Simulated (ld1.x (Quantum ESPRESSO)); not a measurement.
# A TM potential for As, from input to tests

Aim: build the potential from the settings below, then test how well it stands in for the atom: other configurations, scattering, ghost states and the plane-wave cutoff that it needs.

Program: ld1.x (Quantum ESPRESSO) 7.5. Reference atom: PBEsol, scalar-relativistic, spherical and spin-unpolarised. All values are calculated.

## 1. The atom and the settings

The settings as typed:

- element: arsenic (As, Z = 33)
- type: norm-conserving Troullier–Martins (Kleinman–Bylander form)
- frozen core: [Ar] 3d10
- valence charge: 5
- reference configuration: 4s2 4p3
- partial waves: 4p (bound): rc 1.35 bohr; 4s (bound): rc 1.45 bohr
- local potential: the s channel
- core correction: not asked for

An earlier all-electron run gives the scale for the radii.

All-electron outer shells of the reference configuration (PBEsol, scalar-relativistic, ld1.x):

```json
{"shell": "3p", "level (eV)": "-133.47", "outermost node (bohr)": "0.22", "outermost maximum (bohr)": "0.52"}
{"shell": "3d", "level (eV)": "-40.64", "outermost node (bohr)": "–", "outermost maximum (bohr)": "0.47"}
{"shell": "4s", "level (eV)": "-14.50", "outermost node (bohr)": "0.73", "outermost maximum (bohr)": "1.61"}
{"shell": "4p", "level (eV)": "-5.20", "outermost node (bohr)": "0.78", "outermost maximum (bohr)": "1.97"}
```

## 2. The generation run

As.in reads:

```
 &input
   title='As', zed=33., rel=1, dft='PBESOL', iswitch=3,
   config='[Ar] 3d10 4s2 4p3',
   nld=2, rlderiv=1.60, eminld=-3.0, emaxld=5.0, deld=0.02
 /
 &inputp
   pseudotype=2, tm=.true., lloc=0,
   nlcc=.false.,
   file_pseudopw='As.UPF', file_wfcaegen='ae.wfc', file_wfcncgen='nc.wfc', file_beta='beta', file_chi='chi'
 /
2
4P  2  1   3.00   0.00  1.35  1.35  0.0
4S  1  0   2.00   0.00  1.45  1.45  0.0
 &test
   configts(1)='4s2 4p3'
 /
```

Command:

```console
ld1.x < As.in > As.out
```

The output, As.out (without the banner and most projector matrices):

```text
     Program LD1 v.7.5
     --------------------------- All-electron run ----------------------------

     As
     scalar relativistic calculation

     atomic number is 33.00
     dft =PBESOL   lsd =0 sic =0 latt =0  beta=0.20 tr2=1.0E-14
     Exchange-correlation= PBESOL
                           (   1   4  10   8   0   0   0)
     mesh =1209 r(mesh) =  99.83237 a.u. xmin = -7.00 dx = 0.01250
     1 Ry =  13.60569312 eV, c = 137.03599908

     n l     nl                  e(Ry)          e(Ha)          e(eV)
     1 0     1S 1( 2.00)      -860.6729      -430.3364    -11710.0509
     2 0     2S 1( 2.00)      -109.1867       -54.5933     -1485.5603
     2 1     2P 1( 6.00)       -95.7684       -47.8842     -1302.9950
     3 0     3S 1( 2.00)       -13.9578        -6.9789      -189.9058
     3 1     3P 1( 6.00)        -9.8096        -4.9048      -133.4666
     3 2     3D 1(10.00)        -2.9872        -1.4936       -40.6427
     4 0     4S 1( 2.00)        -1.0659        -0.5330       -14.5029
     4 1     4P 1( 3.00)        -0.3819        -0.1910        -5.1963

     final scf error:  1.5E-15 reached in  40 iterations

     Etot =   -4518.415180 Ry,   -2259.207590 Ha,  -61476.170341 eV

     Ekin =    4604.970496 Ry,    2302.485248 Ha,   62653.815405 eV
     Encl =  -10894.717877 Ry,   -5447.358938 Ha, -148230.188093 eV
     Eh   =    1935.294932 Ry,     967.647466 Ha,   26331.028953 eV
     Exc  =    -163.962731 Ry,     -81.981366 Ha,   -2230.826606 eV

     normalization and overlap integrals

     s(1S/1S) =  1.000000  <r> =   0.0455  <r2> =    0.0028  r(max) =   0.0299
     s(2S/2S) =  1.000000  <r> =   0.2029  <r2> =    0.0485  r(max) =   0.1701
     s(2P/2P) =  1.000000  <r> =   0.1773  <r2> =    0.0385  r(max) =   0.1358
     s(3S/3S) =  1.000000  <r> =   0.5988  <r2> =    0.4133  r(max) =   0.5239
     s(3P/3P) =  1.000000  <r> =   0.6175  <r2> =    0.4483  r(max) =   0.5239
     s(3D/3D) =  1.000000  <r> =   0.6785  <r2> =    0.5828  r(max) =   0.4740
     s(4S/4S) =  1.000000  <r> =   1.9385  <r2> =    4.3334  r(max) =   1.6136
     s(4P/4P) =  1.000000  <r> =   2.5462  <r2> =    7.6984  r(max) =   1.9709

     ------------------------ End of All-electron run ------------------------

     --------------------- Generating NC pseudopotential ---------------------

      Generating local pot.: lloc=0, matching radius rcloc =   1.4500

      Wfc   4P  rcut= 1.355  Using Troullier-Martins method

     ------------------- End of pseudopotential generation -------------------

     [... the all-electron block is printed once more ...]


     Computing logarithmic derivative in   1.60362
     Message from routine run_pseudo:
     Warning: convergence not achieved
     Computing logarithmic derivative in   1.60362
     Computing the partial wave expansion
       no projector for channel:   0
     R is outside the sphere for l=    1 j= 0.00

     ---------------------- Testing the pseudopotential ----------------------

     As
     scalar relativistic calculation

     atomic number is 33.00   valence charge is  5.00
     dft =PBESOL   lsd =0 sic =0 latt =0  beta=0.20 tr2=1.0E-14
     mesh =1209 r(mesh) =  99.83237 xmin = -7.00 dx = 0.01250

     n l     nl             e AE (Ry)        e PS (Ry)    De AE-PS (Ry)
     1 0     4S   1( 2.00)       -1.06594       -1.06595        0.00001
     2 1     4P   1( 3.00)       -0.38192       -0.38191       -0.00001

     eps = 1.2E-12  iter =201

     Etot =   -4518.415180 Ry,   -2259.207590 Ha,  -61476.170341 eV
     Etotps =   -12.308133 Ry,      -6.154066 Ha,    -167.460674 eV

     Ekin =       4.258645 Ry,       2.129322 Ha,      57.941812 eV
     Encl =     -23.428411 Ry,     -11.714206 Ha,    -318.759774 eV
     Ehrt =       9.862213 Ry,       4.931106 Ha,     134.182239 eV
     Ecxc =      -2.772698 Ry,      -1.386349 Ha,     -37.724473 eV
     Epseu=      -0.227881 Ry,      -0.113940 Ha,      -3.100478 eV

     ---------------------- End of pseudopotential test ----------------------
```

Run time: 3.7 s. Hardware: 1 thread of Neoverse-V1, shared host. This counts the later configuration tests of the new file too.

All-electron and pseudo partial waves u(r) = r·R(r), from the program's wave files:

```tsv
r (bohr)	4s AE	4s PS	4p AE	4p PS
0.072	0.0696	0.0169	0.1476	0.0054
0.145	0.2307	0.0346	0.1394	0.0210
0.217	0.0754	0.0533	-0.0016	0.0443
0.290	-0.1540	0.0741	-0.1501	0.0729
0.362	-0.3144	0.0971	-0.2456	0.1025
0.435	-0.3764	0.1238	-0.2815	0.1306
0.507	-0.3519	0.1541	-0.2670	0.1545
0.580	-0.2674	0.1896	-0.2170	0.1745
0.652	-0.1499	0.2300	-0.1462	0.1911
0.725	-0.0158	0.2767	-0.0631	0.2068
0.798	0.1199	0.3293	0.0240	0.2241
0.870	0.2469	0.3863	0.1089	0.2454
0.942	0.3623	0.4471	0.1899	0.2729
1.015	0.4649	0.5107	0.2660	0.3088
1.088	0.5520	0.5734	0.3350	0.3524
1.160	0.6232	0.6314	0.3958	0.4007
1.232	0.6803	0.6827	0.4495	0.4501
1.305	0.7252	0.7256	0.4967	0.4967
1.378	0.7581	0.7582	0.5371	0.5371
1.450	0.7803	0.7803	0.5706	0.5706
1.522	0.7935	0.7935	0.5984	0.5984
1.595	0.7990	0.7990	0.6212	0.6212
1.668	0.7976	0.7976	0.6389	0.6389
1.740	0.7905	0.7905	0.6521	0.6521
1.812	0.7787	0.7787	0.6612	0.6612
1.885	0.7629	0.7629	0.6668	0.6668
```

## 3. Transferability test

As.test.in reads:

```
 &input
   title='As', zed=33., rel=1, dft='PBESOL', iswitch=2,
   config='[Ar] 3d10 4s2 4p3'
 /
 &test
   file_pseudo='As.UPF', nconf=8,
   configts(1)='4s2 4p3',
   configts(2)='4s2 4p2',
   configts(3)='4s2 4p1',
   configts(4)='4s2 4p0',
   configts(5)='4s1 4p3',
   configts(6)='4s2 4p3.3',
   configts(7)='4s2 4p2.5',
   configts(8)='4s0 4p5'
 /
```

Command:

```console
ld1.x < As.test.in > As.test.out
```

As.test.out, the pseudopotential blocks, each with the warnings that came before it:

```text
     Warning: convergence not achieved
     ---------------------- Testing the pseudopotential ----------------------

     As
     scalar relativistic calculation

     atomic number is 33.00   valence charge is  5.00
     dft =PBESOL   lsd =0 sic =0 latt =0  beta=0.20 tr2=1.0E-14
     mesh =1209 r(mesh) =  99.83237 xmin = -7.00 dx = 0.01250

     n l     nl             e AE (Ry)        e PS (Ry)    De AE-PS (Ry)
     1 0     4S   1( 2.00)       -1.06594       -1.06595        0.00001
     2 1     4P   1( 3.00)       -0.38192       -0.38191       -0.00001

     eps = 4.8E-13  iter =201

     Etot =   -4518.415180 Ry,   -2259.207590 Ha,  -61476.170341 eV
     Etotps =   -12.308133 Ry,      -6.154066 Ha,    -167.460674 eV

     Ekin =       4.258645 Ry,       2.129322 Ha,      57.941812 eV
     Encl =     -23.428411 Ry,     -11.714206 Ha,    -318.759774 eV
     Ehrt =       9.862213 Ry,       4.931106 Ha,     134.182239 eV
     Ecxc =      -2.772698 Ry,      -1.386349 Ha,     -37.724473 eV
     Epseu=      -0.227881 Ry,      -0.113940 Ha,      -3.100478 eV

     ---------------------- End of pseudopotential test ----------------------

     Warning: convergence not achieved
     ---------------------- Testing the pseudopotential ----------------------

     As
     scalar relativistic calculation

     atomic number is 33.00   valence charge is  5.00
     dft =PBESOL   lsd =0 sic =0 latt =0  beta=0.20 tr2=1.0E-14
     mesh =1209 r(mesh) =  99.83237 xmin = -7.00 dx = 0.01250

     n l     nl             e AE (Ry)        e PS (Ry)    De AE-PS (Ry)
     1 0     4S   1( 2.00)       -1.71853       -1.71938        0.00084
     2 1     4P   1( 2.00)       -0.98166       -0.98236        0.00070

     eps = 1.7E-13  iter =201

     Etot =   -4517.742078 Ry,   -2258.871039 Ha,  -61467.012316 eV
     Etotps =   -11.634656 Ry,      -5.817328 Ha,    -158.297561 eV
     dEtot_ae =       0.673102 Ry
     dEtot_ps =       0.673476 Ry,   Delta E=      -0.000374 Ry

     Ekin =       3.757190 Ry,       1.878595 Ha,      51.119169 eV
     Encl =     -19.856722 Ry,      -9.928361 Ha,    -270.164467 eV
     Ehrt =       6.908421 Ry,       3.454211 Ha,      93.993860 eV
     Ecxc =      -2.270182 Ry,      -1.135091 Ha,     -30.887402 eV
     Epseu=      -0.173363 Ry,      -0.086681 Ha,      -2.358722 eV

     ---------------------- End of pseudopotential test ----------------------

     Warning: convergence not achieved
     ---------------------- Testing the pseudopotential ----------------------

     As
     scalar relativistic calculation

     atomic number is 33.00   valence charge is  5.00
     dft =PBESOL   lsd =0 sic =0 latt =0  beta=0.20 tr2=1.0E-14
     mesh =1209 r(mesh) =  99.83237 xmin = -7.00 dx = 0.01250

     n l     nl             e AE (Ry)        e PS (Ry)    De AE-PS (Ry)
     1 0     4S   1( 2.00)       -2.46148       -2.46365        0.00217
     2 1     4P   1( 1.00)       -1.66813       -1.67008        0.00195

     eps = 3.1E-12  iter =201

     Etot =   -4516.423421 Ry,   -2258.211711 Ha,  -61449.071082 eV
     Etotps =   -10.314485 Ry,      -5.157242 Ha,    -140.335714 eV
     dEtot_ae =       1.991759 Ry
     dEtot_ps =       1.993648 Ry,   Delta E=      -0.001889 Ry

     Ekin =       2.928492 Ry,       1.464246 Ha,      39.844168 eV
     Encl =     -15.670063 Ry,      -7.835032 Ha,    -213.202073 eV
     Ehrt =       4.220094 Ry,       2.110047 Ha,      57.417306 eV
     Ecxc =      -1.698480 Ry,      -0.849240 Ha,     -23.108994 eV
     Epseu=      -0.094528 Ry,      -0.047264 Ha,      -1.286121 eV

     ---------------------- End of pseudopotential test ----------------------

     Warning: convergence not achieved
     ---------------------- Testing the pseudopotential ----------------------

     As
     scalar relativistic calculation

     atomic number is 33.00   valence charge is  5.00
     dft =PBESOL   lsd =0 sic =0 latt =0  beta=0.20 tr2=1.0E-14
     mesh =1209 r(mesh) =  99.83237 xmin = -7.00 dx = 0.01250

     n l     nl             e AE (Ry)        e PS (Ry)    De AE-PS (Ry)
     1 0     4S   1( 2.00)       -3.26783       -3.26971        0.00187
     2 1     4P   1( 0.00)       -2.41608       -2.41728        0.00119

     eps = 1.2E-12  iter =201

     Etot =   -4514.385827 Ry,   -2257.192914 Ha,  -61421.348207 eV
     Etotps =    -8.274585 Ry,      -4.137293 Ha,    -112.581468 eV
     dEtot_ae =       4.029353 Ry
     dEtot_ps =       4.033547 Ry,   Delta E=      -0.004195 Ry

     Ekin =       1.787410 Ry,       0.893705 Ha,      24.318951 eV
     Encl =     -11.015194 Ry,      -5.507597 Ha,    -149.869353 eV
     Ehrt =       2.058949 Ry,       1.029475 Ha,      28.013429 eV
     Ecxc =      -1.105750 Ry,      -0.552875 Ha,     -15.044495 eV

     ---------------------- End of pseudopotential test ----------------------

     Warning: convergence not achieved
     ---------------------- Testing the pseudopotential ----------------------

     As
     scalar relativistic calculation

     atomic number is 33.00   valence charge is  5.00
     dft =PBESOL   lsd =0 sic =0 latt =0  beta=0.20 tr2=1.0E-14
     mesh =1209 r(mesh) =  99.83237 xmin = -7.00 dx = 0.01250

     n l     nl             e AE (Ry)        e PS (Ry)    De AE-PS (Ry)
     1 0     4S   1( 1.00)       -1.78483       -1.78375       -0.00108
     2 1     4P   1( 3.00)       -1.03486       -1.03537        0.00051

     eps = 3.6E-12  iter =201

     Etot =   -4516.998642 Ry,   -2258.499321 Ha,  -61456.897361 eV
     Etotps =   -10.891881 Ry,      -5.445940 Ha,    -148.191584 eV
     dEtot_ae =       1.416538 Ry
     dEtot_ps =       1.416252 Ry,   Delta E=       0.000286 Ry

     Ekin =       4.231924 Ry,       2.115962 Ha,      57.578263 eV
     Encl =     -19.336039 Ry,      -9.668019 Ha,    -263.080207 eV
     Ehrt =       6.655924 Ry,       3.327962 Ha,      90.558458 eV
     Ecxc =      -2.191311 Ry,      -1.095656 Ha,     -29.814309 eV
     Epseu=      -0.252379 Ry,      -0.126189 Ha,      -3.433789 eV

     ---------------------- End of pseudopotential test ----------------------

     Warning: convergence not achieved
     ---------------------- Testing the pseudopotential ----------------------

     As
     scalar relativistic calculation

     atomic number is 33.00   valence charge is  5.00
     dft =PBESOL   lsd =0 sic =0 latt =0  beta=0.20 tr2=1.0E-14
     mesh =1209 r(mesh) =  99.83237 xmin = -7.00 dx = 0.01250

     n l     nl             e AE (Ry)        e PS (Ry)    De AE-PS (Ry)
     1 0     4S   1( 2.00)       -0.89443       -0.89433       -0.00010
     2 1     4P   1( 3.30)       -0.22477       -0.22470       -0.00007

     eps = 8.6E-13  iter =201

     Etot =   -4518.505858 Ry,   -2259.252929 Ha,  -61477.404082 eV
     Etotps =   -12.398806 Ry,      -6.199403 Ha,    -168.694353 eV
     dEtot_ae =      -0.090678 Ry
     dEtot_ps =      -0.090674 Ry,   Delta E=      -0.000005 Ry

     Ekin =       4.342941 Ry,       2.171470 Ha,      59.088719 eV
     Encl =     -24.343042 Ry,     -12.171521 Ha,    -331.203961 eV
     Ehrt =      10.739891 Ry,       5.369945 Ha,     146.123657 eV
     Ecxc =      -2.900452 Ry,      -1.450226 Ha,     -39.462665 eV
     Epseu=      -0.238143 Ry,      -0.119072 Ha,      -3.240104 eV

     ---------------------- End of pseudopotential test ----------------------

     Warning: convergence not achieved
     ---------------------- Testing the pseudopotential ----------------------

     As
     scalar relativistic calculation

     atomic number is 33.00   valence charge is  5.00
     dft =PBESOL   lsd =0 sic =0 latt =0  beta=0.20 tr2=1.0E-14
     mesh =1209 r(mesh) =  99.83237 xmin = -7.00 dx = 0.01250

     n l     nl             e AE (Ry)        e PS (Ry)    De AE-PS (Ry)
     1 0     4S   1( 2.00)       -1.37868       -1.37901        0.00033
     2 1     4P   1( 2.50)       -0.66891       -0.66916        0.00024

     eps = 9.1E-14  iter =201

     Etot =   -4518.153698 Ry,   -2259.076849 Ha,  -61472.612699 eV
     Etotps =   -12.046560 Ry,      -6.023280 Ha,    -163.901794 eV
     dEtot_ae =       0.261482 Ry
     dEtot_ps =       0.261573 Ry,   Delta E=      -0.000091 Ry

     Ekin =       4.049770 Ry,       2.024885 Ha,      55.099928 eV
     Encl =     -21.732177 Ry,     -10.866089 Ha,    -295.681334 eV
     Ehrt =       8.373667 Ry,       4.186834 Ha,     113.929548 eV
     Ecxc =      -2.533568 Ry,      -1.266784 Ha,     -34.470944 eV
     Epseu=      -0.204252 Ry,      -0.102126 Ha,      -2.778993 eV

     ---------------------- End of pseudopotential test ----------------------

     ---------------------- Testing the pseudopotential ----------------------

     As
     scalar relativistic calculation

     atomic number is 33.00   valence charge is  5.00
     dft =PBESOL   lsd =0 sic =0 latt =0  beta=0.20 tr2=1.0E-14
     mesh =1209 r(mesh) =  99.83237 xmin = -7.00 dx = 0.01250

     n l     nl             e AE (Ry)        e PS (Ry)    De AE-PS (Ry)
     1 0     4S   1( 0.00)       -1.18971       -1.18642       -0.00330
     2 1     4P   1( 5.00)       -0.47281       -0.47264       -0.00018

     eps = 1.6E-15  iter =  9

     Etot =   -4517.013348 Ry,   -2258.506674 Ha,  -61457.097448 eV
     Etotps =   -10.909004 Ry,      -5.454502 Ha,    -148.424564 eV
     dEtot_ae =       1.401832 Ry
     dEtot_ps =       1.399128 Ry,   Delta E=       0.002704 Ry

     Ekin =       5.184115 Ry,       2.592057 Ha,      70.533473 eV
     Encl =     -22.413846 Ry,     -11.206923 Ha,    -304.955910 eV
     Ehrt =       9.337112 Ry,       4.668556 Ha,     127.037878 eV
     Ecxc =      -2.640020 Ry,      -1.320010 Ha,     -35.919308 eV
     Epseu=      -0.376364 Ry,      -0.188182 Ha,      -5.120696 eV

     ---------------------- End of pseudopotential test ----------------------
```

The tests as a table, with energies relative to 4s2 4p3. A star marks tests that logged a warning.

| valence configuration | charge | ΔE all-electron (eV) | error AE − PS (meV) |
| --- | --- | --- | --- |
| 4s2 4p2 * | +1 | 9.158 | -5.1 |
| 4s2 4p1 * | +2 | 27.099 | -26 |
| 4s2 4p0 * | +3 | 54.822 | -57 |
| 4s1 4p3 * | +1 | 19.273 | +3.9 |
| 4s2 4p3.3 * | -0.3 | -1.234 | -0.1 |
| 4s2 4p2.5 * | +0.5 | 3.558 | -1.2 |
| 4s0 4p5 | 0 | 19.073 | +37 |

## 4. Logarithmic derivatives

Taken from the files of the generation run. The phase is arctan(r·u′/u) with u = r·R, unwrapped, with energies in Ry. A pole is an energy at which the radial function vanishes at the test radius. The pseudo phase is shifted by a multiple of π to meet the all-electron one at the reference energy. Levels narrower than the energy grid can be missing from the poles. The last column is the largest difference on the grid between −1 and +1 Ry.

```tsv
channel	radius (bohr)	reference (Ry)	poles AE	poles PS	window around the reference with phases within 0.05 rad (Ry)	largest difference near zero (rad)
s	1.60	-1.07	none	4.57	the whole range	0.012
p	1.60	-0.38	none	none	the whole range	0.005
```

Phases (rad) along the scan:

```tsv
E (Ry)	s AE	s PS	p AE	p PS
-3.00	0.965	0.960	1.152	1.153
-2.52	0.853	0.848	1.107	1.109
-2.04	0.686	0.682	1.051	1.052
-1.56	0.432	0.431	0.975	0.975
-1.08	0.066	0.066	0.869	0.869
-0.60	-0.359	-0.361	0.715	0.715
-0.12	-0.720	-0.725	0.486	0.486
0.36	-0.968	-0.977	0.154	0.156
0.84	-1.131	-1.143	-0.251	-0.245
1.32	-1.242	-1.257	-0.621	-0.613
1.80	-1.321	-1.338	-0.890	-0.881
2.28	-1.381	-1.399	-1.071	-1.062
2.76	-1.426	-1.447	-1.195	-1.185
3.24	-1.463	-1.487	-1.282	-1.272
3.72	-1.494	-1.520	-1.347	-1.337
4.20	-1.520	-1.550	-1.397	-1.386
4.68	-1.543	-1.577	-1.437	-1.426
```

## 5. Cutoff and ghost test in a Bessel basis

This step uses the generator's waves and projectors in a separate script. Basis: spherical Bessel functions vanishing at 20 bohr, q² up to the cutoff; potential fixed at the reference.

All-electron valence levels (Ry): 4p -0.3819, 4s -1.0659. The lowest levels of each channel (Ry) by cutoff; the last column sums, over occupied levels, occupation times the distance from the level at 400 Ry. A positive value at high cutoff is not a bound level.

```tsv
cutoff (Ry)	p #1	p #2	s #1	d #1	f #1	Σ f·Δε (mRy)
8	-0.3718	0.0286	-0.9780	0.0619	0.1132	206.5
15	-0.3899	0.0279	-1.0530	0.0619	0.1132	49.8
21	-0.4091	0.0272	-1.0579	0.0619	0.1132	97.7
35	-2.1349	-0.2746	-1.0628	0.0619	0.1132	328.0
50	-7.7938	-0.3756	-1.0656	0.0619	0.1132	19.7
55	-8.4563	-0.3789	-1.0656	0.0619	0.1132	9.6
70	-8.9765	-0.3814	-1.0657	0.0619	0.1132	2.1
90	-9.0060	-0.3815	-1.0659	0.0619	0.1132	1.3
100	-9.0409	-0.3817	-1.0659	0.0619	0.1132	0.7
120	-9.0511	-0.3818	-1.0659	0.0619	0.1132	0.5
400	-9.1004	-0.3819	-1.0659	0.0619	0.1132	0.0
```

The sum stays within 10 mRy from 55 Ry and within 1 mRy from 100 Ry. The sum leaves out empty levels, which can need more. Ghost test: ghost state, bound below the all-electron valence or empty levels of the same l: p at -123.8 eV.

## 6. Outcome

| quantity | value |
| --- | --- |
| cutoffs for 10 and 1 mRy, occupied levels | 55 Ry and 100 Ry |
| bound ghosts | p at -123.82 eV |
| largest test error (AE − PS) | -57 meV, for 4s2 4p0 (one of 7 tests with a warning) |
| largest phase difference near zero energy, channels read | 0.012 rad |

A bound ghost (p) makes it unfit for use: electrons can fall into a state that the atom doesn't have. By total energies transferability is fair: the largest error is 57 meV on 54.8 eV, for 4s2 4p0. That test lies far up in energy; among those under 40 eV, nearer to bonding, the largest error is 37 meV. The potential is of middling hardness: the looser tolerance needs 55 Ry. The slowest occupied level is 4p: taken alone it needs 70 Ry to come within 1 mRy, against 45 Ry for 4s. Near zero energy the phases of the channels with partial waves agree within 0.012 rad. All of this concerns the isolated atom, not yet a solid.
